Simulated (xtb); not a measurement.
# ZnBSiNH6O (SMILES NB([SiH3])[O][ZnH]): GFN2-xTB

We compute a structure relaxation of ZnBSiNH6O. 

The calculation is run with xtb 6.7.1.

2 further runs of the same task are left out: 2 set aside as unsound or not needed.

### Step 1. The system as given

ZnBSiNH6O has 11 atoms, charge 0, and is taken as a singlet. SMILES: `NB([SiH3])[O][ZnH]`. All atoms were displaced at random from a relaxed shape. The run starts from this shape.

Bond lengths: N1–B2 1.605 Å, B2–Si3 1.965 Å, B2–O4 1.371 Å, N1–Zn5 2.146 Å, O4–Zn5 1.952 Å, N1–H6 1.136 Å, N1–H7 1.049 Å, Si3–H8 1.417 Å, Si3–H9 1.577 Å, Si3–H10 1.538 Å, Zn5–H11 1.520 Å. Some angles: N1–B2–Si3 125.1°, N1–B2–O4 113.3°, Si3–B2–O4 121.7°, B2–N1–Zn5 79.1°, B2–O4–Zn5 92.0°, N1–Zn5–O4 74.7°, B2–N1–H6 115.1°, B2–N1–H7 105.4°, Zn5–N1–H6 124.6°, Zn5–N1–H7 116.2°.

### Step 2. A structure relaxation at GFN2-xTB

File .CHRG:

```
0
```

File .UHF:

```
0
```

File xtb.inp:

```
$opt
   hessian=lindh-d2
$end
```

File mol.coord:

```
$coord
     -1.261165421053      2.138451877149     -0.735179051524  n
     -0.210383209455     -0.619036483905     -0.031558426281  b
      2.386818581709     -1.322808287238      2.527886636912  si
     -1.291079785606     -2.513789280022     -1.428973100920  o
     -2.935500561994     -0.095128813114     -3.675630695965  zn
      0.246193519516      3.633527597908     -1.050706622553  h
     -2.452429872756      2.647090560853      0.765357977735  h
      3.040361464649     -3.846443040370      3.136775291528  h
      1.616415035221      0.067104174685      5.048894670730  h
      4.776377266298      0.261046766856      2.044967125764  h
     -4.136383719671     -0.238237772532     -6.281052795770  h
$end
```

The run is started by

```bash
$ xtb mol.coord -o tight --input xtb.inp > run.log 2> xtb.err
```

Output:

```text
* xtb version 6.7.1
[...]
          :  # basis functions                  32          :
[...]
          :  # electrons                        26          :
[...]
          :  Hamiltonian                  GFN2-xTB          :
[...]
          :  net charge                          0          :
          :  unpaired electrons                  0          :
[...]
   *** convergence criteria satisfied after 13 iterations ***
[...]
   *** GEOMETRY OPTIMIZATION CONVERGED AFTER 21 ITERATIONS ***
[...]
   *** convergence criteria satisfied after 3 iterations ***
[...]
         ::                     SUMMARY                     ::
         :::::::::::::::::::::::::::::::::::::::::::::::::::::
         :: total energy             -13.628038590617 Eh    ::
         :: gradient norm              0.000292682665 Eh/a0 ::
         :: HOMO-LUMO gap              3.879002463152 eV    ::
         ::.................................................::
         :: SCC energy               -13.733705373752 Eh    ::
         :: -> isotropic ES            0.112692645278 Eh    ::
         :: -> anisotropic ES          0.005464261319 Eh    ::
         :: -> anisotropic XC          0.004262119610 Eh    ::
         :: -> dispersion             -0.006781646321 Eh    ::
         :: repulsion energy           0.105666783135 Eh    ::
         :: add. restraining           0.000000000000 Eh    ::
         :: total charge               0.000000000000 e     ::
         :::::::::::::::::::::::::::::::::::::::::::::::::::::
[...]
        13        2.0000           -0.3591942              -9.7742 (HOMO)
        14                         -0.2166435              -5.8952 (LUMO)
[...]
     #   Z          covCN         q      C6AA      α(0)
     1   7 n        3.249    -0.387    29.993     8.134
     2   5 b        3.127     0.314    16.663     6.808
     3  14 si       3.684     0.375   100.386    19.194
     4   8 o        1.513    -0.476    22.499     6.397
     5  30 zn       2.897     0.275   121.886    21.566
     6   1 h        0.860     0.158     1.350     1.820
     7   1 h        0.860     0.158     1.345     1.817
     8   1 h        0.918    -0.113     6.031     3.841
     9   1 h        0.914    -0.130     6.742     4.061
    10   1 h        0.915    -0.129     6.702     4.049
    11   1 h        0.891    -0.046     4.005     3.132
[...]
     #   Z sym  total        # sym  WBO       # sym  WBO       # sym  WBO
 ---------------------------------------------------------------------------
     1   7 n    3.316 --     6 h    0.953     7 h    0.952     2 b    0.808
                             5 zn   0.423
     2   5 b    3.388 --     4 o    1.575     3 si   0.843     1 n    0.808
     3  14 si   3.576 --     8 h    0.904    10 h    0.898     9 h    0.898
                             2 b    0.843
     4   8 o    2.314 --     2 b    1.575     5 zn   0.540
     5  30 zn   1.854 --    11 h    0.806     4 o    0.540     1 n    0.423
     6   1 h    0.975 --     1 n    0.953
     7   1 h    0.975 --     1 n    0.952
     8   1 h    0.987 --     3 si   0.904
     9   1 h    0.983 --     3 si   0.898
    10   1 h    0.983 --     3 si   0.898
    11   1 h    0.983 --     5 zn   0.806
[...]
molecular dipole:
                 x           y           z       tot (Debye)
 q only:       -0.247       0.998      -0.056
   full:       -0.240       1.265       0.054       3.275
molecular quadrupole (traceless):
[...]
          | TOTAL ENERGY              -13.628038590617 Eh   |
          | GRADIENT NORM               0.000292682665 Eh/α |
          | HOMO-LUMO GAP               3.879002463152 eV   |
           -------------------------------------------------
[...]
```

Standard error:

```text
normal termination of xtb
```

Run time: 0.18 s. Hardware: 1 thread of Intel Xeon at 2.70GHz, shared host.

The path in brief:

```tsv
step	energy from the first frame kept (eV)
0	0.0000
1	-0.5740
2	-0.6414
3	-0.6683
4	-0.6717
5	-0.6746
6	-0.6750
7	-0.6751
8	-0.6751
9	-0.6752
10	-0.6753
11	-0.6753
12	-0.6755
13	-0.6756
14	-0.6757
15	-0.6758
16	-0.6759
17	-0.6760
18	-0.6760
19	-0.6761
20	-0.6761
```

After the run. Bond lengths: N1–B2 1.589 Å, B2–Si3 1.966 Å, B2–O4 1.286 Å, N1–Zn5 2.121 Å, O4–Zn5 1.858 Å, N1–H6 1.017 Å, N1–H7 1.017 Å, Si3–H8 1.464 Å, Si3–H9 1.477 Å, Si3–H10 1.476 Å, Zn5–H11 1.479 Å. Some angles: N1–B2–Si3 120.1°, N1–B2–O4 109.9°, Si3–B2–O4 130.0°, B2–N1–Zn5 79.5°, B2–O4–Zn5 98.2°, N1–Zn5–O4 72.4°, B2–N1–H6 111.4°, B2–N1–H7 110.9°, Zn5–N1–H6 123.9°, Zn5–N1–H7 122.6°.

### Step 3. What came out

At GFN2-xTB:

```
                      quantity          value
       total energy at the end   -13.62804 Eh
                 dipole moment         3.27 D
                   HOMO energy       -9.77 eV
                   LUMO energy       -5.90 eV
                 HOMO–LUMO gap        3.88 eV
             dispersion energy  -17.81 kJ/mol
mean polarisability (D4 model)     80.8 bohr³
```

**Reading.** At the final geometry: Bond lengths: N1–B2 1.589 Å, B2–Si3 1.966 Å, B2–O4 1.286 Å, N1–Zn5 2.121 Å, O4–Zn5 1.858 Å, N1–H6 1.017 Å, N1–H7 1.017 Å, Si3–H8 1.464 Å, Si3–H9 1.477 Å, Si3–H10 1.476 Å, Zn5–H11 1.479 Å. Some angles: N1–B2–Si3 120.1°, N1–B2–O4 109.9°, Si3–B2–O4 130.0°, B2–N1–Zn5 79.5°, B2–O4–Zn5 98.2°, N1–Zn5–O4 72.4°, B2–N1–H6 111.4°, B2–N1–H7 110.9°, Zn5–N1–H6 123.9°, Zn5–N1–H7 122.6°. The optimisation took 21 steps and changed the energy by -0.676 eV. Mulliken charges run from -0.48 on O4 to +0.38 on Si3.
